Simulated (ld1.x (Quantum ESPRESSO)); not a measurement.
# Pseudopotential generation for Ni: TM, PBEsol

Task: generate the file, and judge it by its errors in other configurations, its logarithmic derivatives, its ghosts and its cutoff.

Method: ld1.x (Quantum ESPRESSO) 7.5, PBEsol, scalar-relativistic.

### Step 1. The atom and the settings

The settings as typed:

- element: nickel (Ni, Z = 28)
- type: norm-conserving Troullier–Martins (Kleinman–Bylander form)
- frozen core: [Ar]
- valence charge: 10
- reference configuration: 3d8 4s2 4p0
- partial waves: 4s (bound): rc 2.45 bohr; 4p (bound, empty): rc 3.15 bohr; 3d (bound): rc 1.60 bohr
- local potential: the d channel
- core correction: a·sin(br)/r model core inside 0.95 bohr

The nodes and maxima of the atom's own shells, from an earlier all-electron run, set the scale for the radii.

All-electron outer shells of the reference configuration (PBEsol, scalar-relativistic, ld1.x):

```json
{"shell": "3s", "level (eV)": "-110.78", "outermost node (bohr)": "0.30", "outermost maximum (bohr)": "0.64"}
{"shell": "3p", "level (eV)": "-71.25", "outermost node (bohr)": "0.27", "outermost maximum (bohr)": "0.65"}
{"shell": "3d", "level (eV)": "-8.90", "outermost node (bohr)": "–", "outermost maximum (bohr)": "0.63"}
{"shell": "4s", "level (eV)": "-5.66", "outermost node (bohr)": "0.92", "outermost maximum (bohr)": "2.24"}
{"shell": "4p", "level (eV)": "-1.19", "outermost node (bohr)": "1.00", "outermost maximum (bohr)": "3.14"}
```

### Step 2. Generating the potential

Ni.in reads:

```
 &input
   title='Ni', zed=28., rel=1, dft='PBESOL', iswitch=3,
   config='[Ar] 3d8 4s2 4p0',
   nld=3, rlderiv=3.40, eminld=-3.0, emaxld=5.0, deld=0.02
 /
 &inputp
   pseudotype=2, tm=.true., lloc=2,
   nlcc=.true., rcore=0.95,
   file_pseudopw='Ni.UPF', file_wfcaegen='ae.wfc', file_wfcncgen='nc.wfc', file_beta='beta', file_chi='chi'
 /
3
4S  1  0   2.00   0.00  2.45  2.45  0.0
4P  2  1   0.00   0.00  3.15  3.15  0.0
3D  3  2   8.00   0.00  1.60  1.60  0.0
 &test
   configts(1)='3d8 4s2 4p0'
 /
```

Command:

```console
$ ld1.x < Ni.in > Ni.out
```

The output, Ni.out (without the banner and most projector matrices):

```text
     Program LD1 v.7.5
     --------------------------- All-electron run ----------------------------

     Ni
     scalar relativistic calculation

     atomic number is 28.00
     dft =PBESOL   lsd =0 sic =0 latt =0  beta=0.20 tr2=1.0E-14
     Exchange-correlation= PBESOL
                           (   1   4  10   8   0   0   0)
     mesh =1195 r(mesh) =  98.77016 a.u. xmin = -7.00 dx = 0.01250
     1 Ry =  13.60569312 eV, c = 137.03599908

     n l     nl                  e(Ry)          e(Ha)          e(eV)
     1 0     1S 1( 2.00)      -603.0081      -301.5041     -8204.3437
     2 0     2S 1( 2.00)       -72.0919       -36.0459      -980.8602
     2 1     2P 1( 6.00)       -62.0452       -31.0226      -844.1684
     3 0     3S 1( 2.00)        -8.1420        -4.0710      -110.7772
     3 1     3P 1( 6.00)        -5.2371        -2.6186       -71.2545
     3 2     3D 1( 8.00)        -0.6542        -0.3271        -8.9004
     4 0     4S 1( 2.00)        -0.4162        -0.2081        -5.6621
     4 1     4P 1( 0.00)        -0.0876        -0.0438        -1.1922

     final scf error:  5.1E-15 reached in  39 iterations

     Etot =   -3038.473244 Ry,   -1519.236622 Ha,  -41340.534517 eV

     Ekin =    3080.334450 Ry,    1540.167225 Ha,   41910.085242 eV
     Encl =   -7295.645835 Ry,   -3647.822917 Ha,  -99262.318363 eV
     Eh   =    1300.641018 Ry,     650.320509 Ha,   17696.122551 eV
     Exc  =    -123.802877 Ry,     -61.901438 Ha,   -1684.423945 eV

     normalization and overlap integrals

     s(1S/1S) =  1.000000  <r> =   0.0541  <r2> =    0.0039  r(max) =   0.0353
     s(2S/2S) =  1.000000  <r> =   0.2451  <r2> =    0.0709  r(max) =   0.2055
     s(2P/2P) =  1.000000  <r> =   0.2154  <r2> =    0.0570  r(max) =   0.1641
     s(3S/3S) =  1.000000  <r> =   0.7406  <r2> =    0.6339  r(max) =   0.6410
     s(3P/3P) =  1.000000  <r> =   0.7790  <r2> =    0.7171  r(max) =   0.6491
     s(3D/3D) =  1.000000  <r> =   1.0113  <r2> =    1.3894  r(max) =   0.6252
     s(4S/4S) =  1.000000  <r> =   2.7945  <r2> =    9.1358  r(max) =   2.2374
     s(4P/4P) =  1.000000  <r> =   4.3319  <r2> =   22.9842  r(max) =   3.1355

     ------------------------ End of All-electron run ------------------------

     --------------------- Generating NC pseudopotential ---------------------

      Generating local pot.: lloc=2, matching radius rcloc =   1.6000

      Computing core charge for nlcc:

       r > 0.96 : true rho core
       r < 0.96 : rho core = a sin(br)/r    a=  12.94  b=   2.66

      Integrated core pseudo-charge :   6.76

      Wfc   4S  rcut= 2.442  Using Troullier-Martins method

      Wfc   4P  rcut= 3.136  Using Troullier-Martins method

     ------------------- End of pseudopotential generation -------------------

     [... the all-electron block is printed once more ...]


     Computing logarithmic derivative in   3.40098
     Computing logarithmic derivative in   3.40098
     Computing the partial wave expansion
     R is outside the sphere for l=    0 j= 0.00
     R is outside the sphere for l=    1 j= 0.00
       no projector for channel:   2

     ---------------------- Testing the pseudopotential ----------------------

     Ni
     scalar relativistic calculation

     atomic number is 28.00   valence charge is 10.00
     dft =PBESOL   lsd =0 sic =0 latt =0  beta=0.20 tr2=1.0E-14
     mesh =1195 r(mesh) =  98.77016 xmin = -7.00 dx = 0.01250

     n l     nl             e AE (Ry)        e PS (Ry)    De AE-PS (Ry)
     3 2     3D   1( 8.00)       -0.65417       -0.65417        0.00000
     1 0     4S   1( 2.00)       -0.41616       -0.41616        0.00000
     2 1     4P   1( 0.00)       -0.08762       -0.08762        0.00000

     eps = 3.2E-15  iter = 28

     Etot =   -3038.473244 Ry,   -1519.236622 Ha,  -41340.534517 eV
     Etotps =   -85.604961 Ry,     -42.802481 Ha,   -1164.714830 eV

     Ekin =     101.744871 Ry,      50.872436 Ha,    1384.309496 eV
     Encl =    -231.169667 Ry,    -115.584834 Ha,   -3145.223554 eV
     Ehrt =      70.617389 Ry,      35.308694 Ha,     960.798517 eV
     Ecxc =     -27.845982 Ry,     -13.922991 Ha,    -378.863879 eV
     (Ecc =     -10.925189 Ry,      -5.462595 Ha,    -148.644774 eV)
     Epseu=       1.048428 Ry,       0.524214 Ha,      14.264591 eV

     ---------------------- End of pseudopotential test ----------------------
```

Run time: 1.7 s. Hardware: 1 thread of Neoverse-V1, shared host. This counts the later configuration tests of the new file too.

All-electron and pseudo partial waves u(r) = r·R(r), from the program's wave files:

```
r (bohr)   3d AE   3d PS
   0.158  0.2394  0.0476
   0.315  0.6680  0.3059
   0.473  0.9170  0.7224
   0.630  0.9810  1.0343
   0.788  0.9408  1.0941
   0.945  0.8574  0.9740
   1.102  0.7619  0.8120
   1.260  0.6679  0.6791
   1.418  0.5819  0.5826
   1.575  0.5061  0.5061
   1.732  0.4399  0.4399
   1.890  0.3822  0.3822
   2.047  0.3325  0.3325
   2.205  0.2894  0.2894
   2.362  0.2523  0.2523
   2.520  0.2199  0.2199
   2.678  0.1918  0.1918
   2.835  0.1675  0.1675
   2.992  0.1464  0.1464
   3.150  0.1279  0.1279
   3.308  0.1117  0.1117
   3.465  0.0977  0.0977
   3.622  0.0854  0.0854
   3.780  0.0746  0.0746
   3.938  0.0652  0.0652
   4.095  0.0571  0.0571
```

### Step 3. Testing the new file in other configurations

Ni.test.in reads:

```
 &input
   title='Ni', zed=28., rel=1, dft='PBESOL', iswitch=2,
   config='[Ar] 3d8 4s2 4p0'
 /
 &test
   file_pseudo='Ni.UPF', nconf=8,
   configts(1)='3d8 4s2 4p0',
   configts(2)='3d8 4s1 4p0',
   configts(3)='3d8 4s0 4p0',
   configts(4)='3d7 4s0 4p0',
   configts(5)='3d8 4s0 4p2',
   configts(6)='3d6 4s0 4p0',
   configts(7)='3d9 4s0 4p0',
   configts(8)='3d9 4s1 4p0'
 /
```

Command:

```console
$ ld1.x < Ni.test.in > Ni.test.out
```

Ni.test.out, the pseudopotential blocks, each with the warnings that came before it:

```text
     ---------------------- Testing the pseudopotential ----------------------

     Ni
     scalar relativistic calculation

     atomic number is 28.00   valence charge is 10.00
     dft =PBESOL   lsd =0 sic =0 latt =0  beta=0.20 tr2=1.0E-14
     mesh =1195 r(mesh) =  98.77016 xmin = -7.00 dx = 0.01250

     n l     nl             e AE (Ry)        e PS (Ry)    De AE-PS (Ry)
     3 2     3D   1( 8.00)       -0.65417       -0.65417        0.00000
     1 0     4S   1( 2.00)       -0.41616       -0.41616        0.00000
     2 1     4P   1( 0.00)       -0.08762       -0.08762        0.00000

     eps = 2.8E-15  iter = 28

     Etot =   -3038.473244 Ry,   -1519.236622 Ha,  -41340.534517 eV
     Etotps =   -85.604961 Ry,     -42.802481 Ha,   -1164.714830 eV

     Ekin =     101.744871 Ry,      50.872436 Ha,    1384.309495 eV
     Encl =    -231.169667 Ry,    -115.584834 Ha,   -3145.223554 eV
     Ehrt =      70.617389 Ry,      35.308694 Ha,     960.798517 eV
     Ecxc =     -27.845982 Ry,     -13.922991 Ha,    -378.863879 eV
     (Ecc =     -10.925189 Ry,      -5.462595 Ha,    -148.644774 eV)
     Epseu=       1.048428 Ry,       0.524214 Ha,      14.264591 eV

     ---------------------- End of pseudopotential test ----------------------

     ---------------------- Testing the pseudopotential ----------------------

     Ni
     [...]
     n l     nl             e AE (Ry)        e PS (Ry)    De AE-PS (Ry)
     3 2     3D   1( 8.00)       -1.31961       -1.31747       -0.00214
     1 0     4S   1( 1.00)       -0.96845       -0.96927        0.00082
     2 1     4P   1( 0.00)       -0.55314       -0.55395        0.00081

     eps = 8.9E-15  iter = 24

     Etot =   -3037.787020 Ry,   -1518.893510 Ha,  -41331.197968 eV
     Etotps =   -84.918391 Ry,     -42.459195 Ha,   -1155.373562 eV
     dEtot_ae =       0.686224 Ry
     dEtot_ps =       0.686571 Ry,   Delta E=      -0.000347 Ry

     [...]
     ---------------------- End of pseudopotential test ----------------------

     Warning: n=2, l=1 expected 0 nodes, found 1
     ---------------------- Testing the pseudopotential ----------------------

     Ni
     [...]
     n l     nl             e AE (Ry)        e PS (Ry)    De AE-PS (Ry)
     3 2     3D   1( 8.00)       -2.08291       -2.08207       -0.00084
     1 0     4S   1( 0.00)       -1.57641       -1.58137        0.00496
     2 1     4P   1( 0.00)       -1.08772       -1.08772        0.00000

     eps = 8.9E-15  iter = 22

     Etot =   -3036.518386 Ry,   -1518.259193 Ha,  -41313.937317 eV
     Etotps =   -83.647212 Ry,     -41.823606 Ha,   -1138.078292 eV
     dEtot_ae =       1.954858 Ry
     dEtot_ps =       1.957749 Ry,   Delta E=      -0.002891 Ry

     [...]
     ---------------------- End of pseudopotential test ----------------------

     ---------------------- Testing the pseudopotential ----------------------

     Ni
     [...]
     n l     nl             e AE (Ry)        e PS (Ry)    De AE-PS (Ry)
     3 2     3D   1( 7.00)       -3.45662       -3.49814        0.04153  !
     1 0     4S   1( 0.00)       -2.43992       -2.46032        0.02040  !
     2 1     4P   1( 0.00)       -1.84973       -1.84973        0.00000

     eps = 3.2E-15  iter = 14

     Etot =   -3033.766837 Ry,   -1516.883419 Ha,  -41276.500594 eV
     Etotps =   -80.876831 Ry,     -40.438415 Ha,   -1100.385341 eV
     dEtot_ae =       4.706407 Ry
     dEtot_ps =       4.728130 Ry,   Delta E=      -0.021724 Ry

     [...]
     ---------------------- End of pseudopotential test ----------------------

     ---------------------- Testing the pseudopotential ----------------------

     Ni
     [...]
     n l     nl             e AE (Ry)        e PS (Ry)    De AE-PS (Ry)
     3 2     3D   1( 8.00)       -0.91605       -0.91747        0.00142
     1 0     4S   1( 0.00)       -0.57760       -0.57774        0.00015
     2 1     4P   1( 2.00)       -0.20744       -0.20745        0.00001

     eps = 6.4E-15  iter = 17

     Etot =   -3037.771887 Ry,   -1518.885944 Ha,  -41330.992073 eV
     Etotps =   -84.903458 Ry,     -42.451729 Ha,   -1155.170400 eV
     dEtot_ae =       0.701357 Ry
     dEtot_ps =       0.701503 Ry,   Delta E=      -0.000146 Ry

     [...]
     ---------------------- End of pseudopotential test ----------------------

     Warning: n=1, l=0 expected 0 nodes, found 1
     ---------------------- Testing the pseudopotential ----------------------

     Ni
     [...]
     n l     nl             e AE (Ry)        e PS (Ry)    De AE-PS (Ry)
     3 2     3D   1( 6.00)       -5.02992       -5.12255        0.09263  !
     1 0     4S   1( 0.00)       -3.40905       -3.98200        0.57295  !
     2 1     4P   1( 0.00)       -2.72761       -2.72761        0.00000

     eps = 5.6E-16  iter = 14

     Etot =   -3029.539189 Ry,   -1514.769595 Ha,  -41218.980514 eV
     Etotps =   -76.581591 Ry,     -38.290795 Ha,   -1041.945621 eV
     dEtot_ae =       8.934054 Ry
     dEtot_ps =       9.023370 Ry,   Delta E=      -0.089316 Ry

     [...]
     ---------------------- End of pseudopotential test ----------------------

     ---------------------- Testing the pseudopotential ----------------------

     Ni
     [...]
     n l     nl             e AE (Ry)        e PS (Ry)    De AE-PS (Ry)
     3 2     3D   1( 9.00)       -0.95142       -0.93558       -0.01583  !
     1 0     4S   1( 0.00)       -0.83906       -0.84506        0.00600  !
     2 1     4P   1( 0.00)       -0.46406       -0.47003        0.00597  !

     eps = 2.1E-15  iter = 26

     Etot =   -3038.012846 Ry,   -1519.006423 Ha,  -41334.270486 eV
     Etotps =   -85.130742 Ry,     -42.565371 Ha,   -1158.262755 eV
     dEtot_ae =       0.460398 Ry
     dEtot_ps =       0.474219 Ry,   Delta E=      -0.013821 Ry

     [...]
     ---------------------- End of pseudopotential test ----------------------

     ---------------------- Testing the pseudopotential ----------------------

     Ni
     [...]
     n l     nl             e AE (Ry)        e PS (Ry)    De AE-PS (Ry)
     3 2     3D   1( 9.00)       -0.34286       -0.33214       -0.01072  !
     1 0     4S   1( 1.00)       -0.33024       -0.33436        0.00411
     2 1     4P   1( 0.00)       -0.05116       -0.05323        0.00207

     eps = 7.3E-16  iter = 39

     Etot =   -3038.591457 Ry,   -1519.295729 Ha,  -41342.142892 eV
     Etotps =   -85.714470 Ry,     -42.857235 Ha,   -1166.204782 eV
     dEtot_ae =      -0.118213 Ry
     dEtot_ps =      -0.109509 Ry,   Delta E=      -0.008704 Ry

     [...]
     ---------------------- End of pseudopotential test ----------------------
```

Excitation and ionisation energies from 3d8 4s2 4p0, with the error of the potential. A star marks tests that logged a warning.

| valence configuration | charge | ΔE all-electron (eV) | error AE − PS (meV) |
| --- | --- | --- | --- |
| 3d8 4s1 4p0 | +1 | 9.337 | -4.7 |
| 3d8 4s0 4p0 * | +2 | 26.597 | -39 |
| 3d7 4s0 4p0 | +3 | 64.034 | -296 |
| 3d8 4s0 4p2 | 0 | 9.542 | -2.0 |
| 3d6 4s0 4p0 * | +4 | 121.554 | -1215 |
| 3d9 4s0 4p0 | +1 | 6.264 | -188 |
| 3d9 4s1 4p0 | 0 | -1.608 | -118 |

### Step 4. Scattering by logarithmic derivatives

Taken from the files of the generation run. The phase is arctan(r·u′/u) with u = r·R, unwrapped, with energies in Ry. A pole is an energy at which the radial function vanishes at the test radius. The pseudo phase is shifted by a multiple of π to meet the all-electron one at the reference energy. Levels narrower than the energy grid can be missing from the poles. The last column is the largest difference on the grid between −1 and +1 Ry.

| channel | radius (bohr) | reference (Ry) | poles AE | poles PS | window around the reference with phases within 0.05 rad (Ry) | largest difference near zero (rad) |
| --- | --- | --- | --- | --- | --- | --- |
| s | 3.40 | -0.42 | 0.10, 4.21 | 0.09, 3.44 | below 1.3 | 0.012 |
| p | 3.40 | -0.09 | 0.82 | 0.81, 4.70 | below 2.1 | 0.002 |
| d | 3.40 | -0.65 | -0.63, 2.13 | -0.63, 2.28 | below 0.5 | 0.115 |

Phases (rad) along the scan:

| E (Ry) | d AE | d PS | s AE | s PS |
| --- | --- | --- | --- | --- |
| -3.00 | 1.405 | 1.405 | 1.384 | 1.384 |
| -2.52 | 1.391 | 1.391 | 1.362 | 1.362 |
| -2.04 | 1.372 | 1.372 | 1.329 | 1.329 |
| -1.56 | 1.345 | 1.345 | 1.271 | 1.271 |
| -1.08 | 1.298 | 1.298 | 1.129 | 1.129 |
| -0.60 | -1.718 | -1.718 | 0.145 | 0.144 |
| -0.12 | -1.954 | -1.951 | -1.447 | -1.448 |
| 0.36 | -2.253 | -2.234 | -1.662 | -1.665 |
| 0.84 | -3.557 | -3.442 | -1.796 | -1.808 |
| 1.32 | -4.428 | -4.386 | -2.015 | -2.079 |
| 1.80 | -4.637 | -4.610 | -2.890 | -3.410 |
| 2.28 | -4.739 | -4.712 | -4.206 | -4.386 |
| 2.76 | -4.825 | -4.786 | -4.500 | -4.589 |
| 3.24 | -4.944 | -4.867 | -4.608 | -4.682 |
| 3.72 | -5.276 | -5.002 | -4.668 | -4.754 |
| 4.20 | -6.952 | -5.452 | -4.711 | -4.845 |
| 4.68 | -7.577 | -7.102 | -4.748 | -5.110 |

### Step 5. Cutoff and ghost test in a Bessel basis

A separate test, outside the generator: the pseudo-atom's Hamiltonian at the reference potential is diagonalised in spherical Bessel functions j_l(qr) that vanish at 20 bohr, with q² up to the cutoff.

All-electron valence levels (Ry): 4s -0.4162, 4p -0.0876, 3d -0.6542. The lowest levels of each channel (Ry) by cutoff; the last column sums, over occupied levels, occupation times the distance from the level at 400 Ry. A positive value at high cutoff is not a bound level.

```
cutoff (Ry)      s #1     s #2     p #1     p #2     d #1    f #1  Σ f·Δε (mRy)
          8   -0.4150   0.0062  -0.0875   0.0495   0.0638  0.1135        5746.2
         15   -4.0788  -0.4135  -0.0876   0.0495   0.0637  0.1135        5748.2
         30   -9.8491  -0.4161  -1.1121  -0.0876   0.0630  0.1135        5737.2
         45  -11.9121  -0.4162  -2.8031  -0.0876  -0.0531  0.1135        4808.9
         70  -12.6244  -0.4162  -3.7397  -0.0876  -0.5836  0.1135         564.3
        100  -12.6419  -0.4162  -3.8573  -0.0876  -0.6520  0.1135          17.3
        110  -12.6424  -0.4162  -3.8576  -0.0876  -0.6535  0.1135           5.4
        160  -12.6445  -0.4162  -3.8586  -0.0876  -0.6539  0.1135           1.8
        180  -12.6448  -0.4162  -3.8587  -0.0876  -0.6541  0.1135           0.9
        230  -12.6450  -0.4162  -3.8590  -0.0876  -0.6542  0.1135           0.0
        400  -12.6450  -0.4162  -3.8590  -0.0876  -0.6542  0.1135           0.0
```

The sum stays within 10 mRy from 110 Ry and within 1 mRy from 180 Ry. The sum leaves out empty levels, which can need more. Ghost test: ghost states, bound below the all-electron valence or empty levels of the same l: s at -172.0 eV, p at -52.5 eV.

### Step 6. What came out

| quantity | value |
| --- | --- |
| cutoffs for 10 and 1 mRy, occupied levels | 110 Ry and 180 Ry |
| bound ghosts | s at -172.04 eV, p at -52.50 eV |
| largest test error (AE − PS) | -1215 meV, for 3d6 4s0 4p0 (one of 2 tests with a warning) |
| largest phase difference near zero energy, channels read | 0.115 rad |

It has a bound ghost (s, p), a state that the atom doesn't have, and that rules the file out. By total energies transferability is poor: the largest error is 1215 meV on 121.6 eV, for 3d6 4s0 4p0. That test lies far up in energy; among those under 40 eV, nearer to bonding, the largest error is 188 meV. The potential is hard: the looser tolerance needs 110 Ry. The slowest occupied level is 3d: taken alone it needs 110 Ry to come within 1 mRy, against 18 Ry for 4s. Of the channels read, d scatters worst near zero energy, by up to 0.12 rad. These are tests on the free atom; a crystal test is still owed.
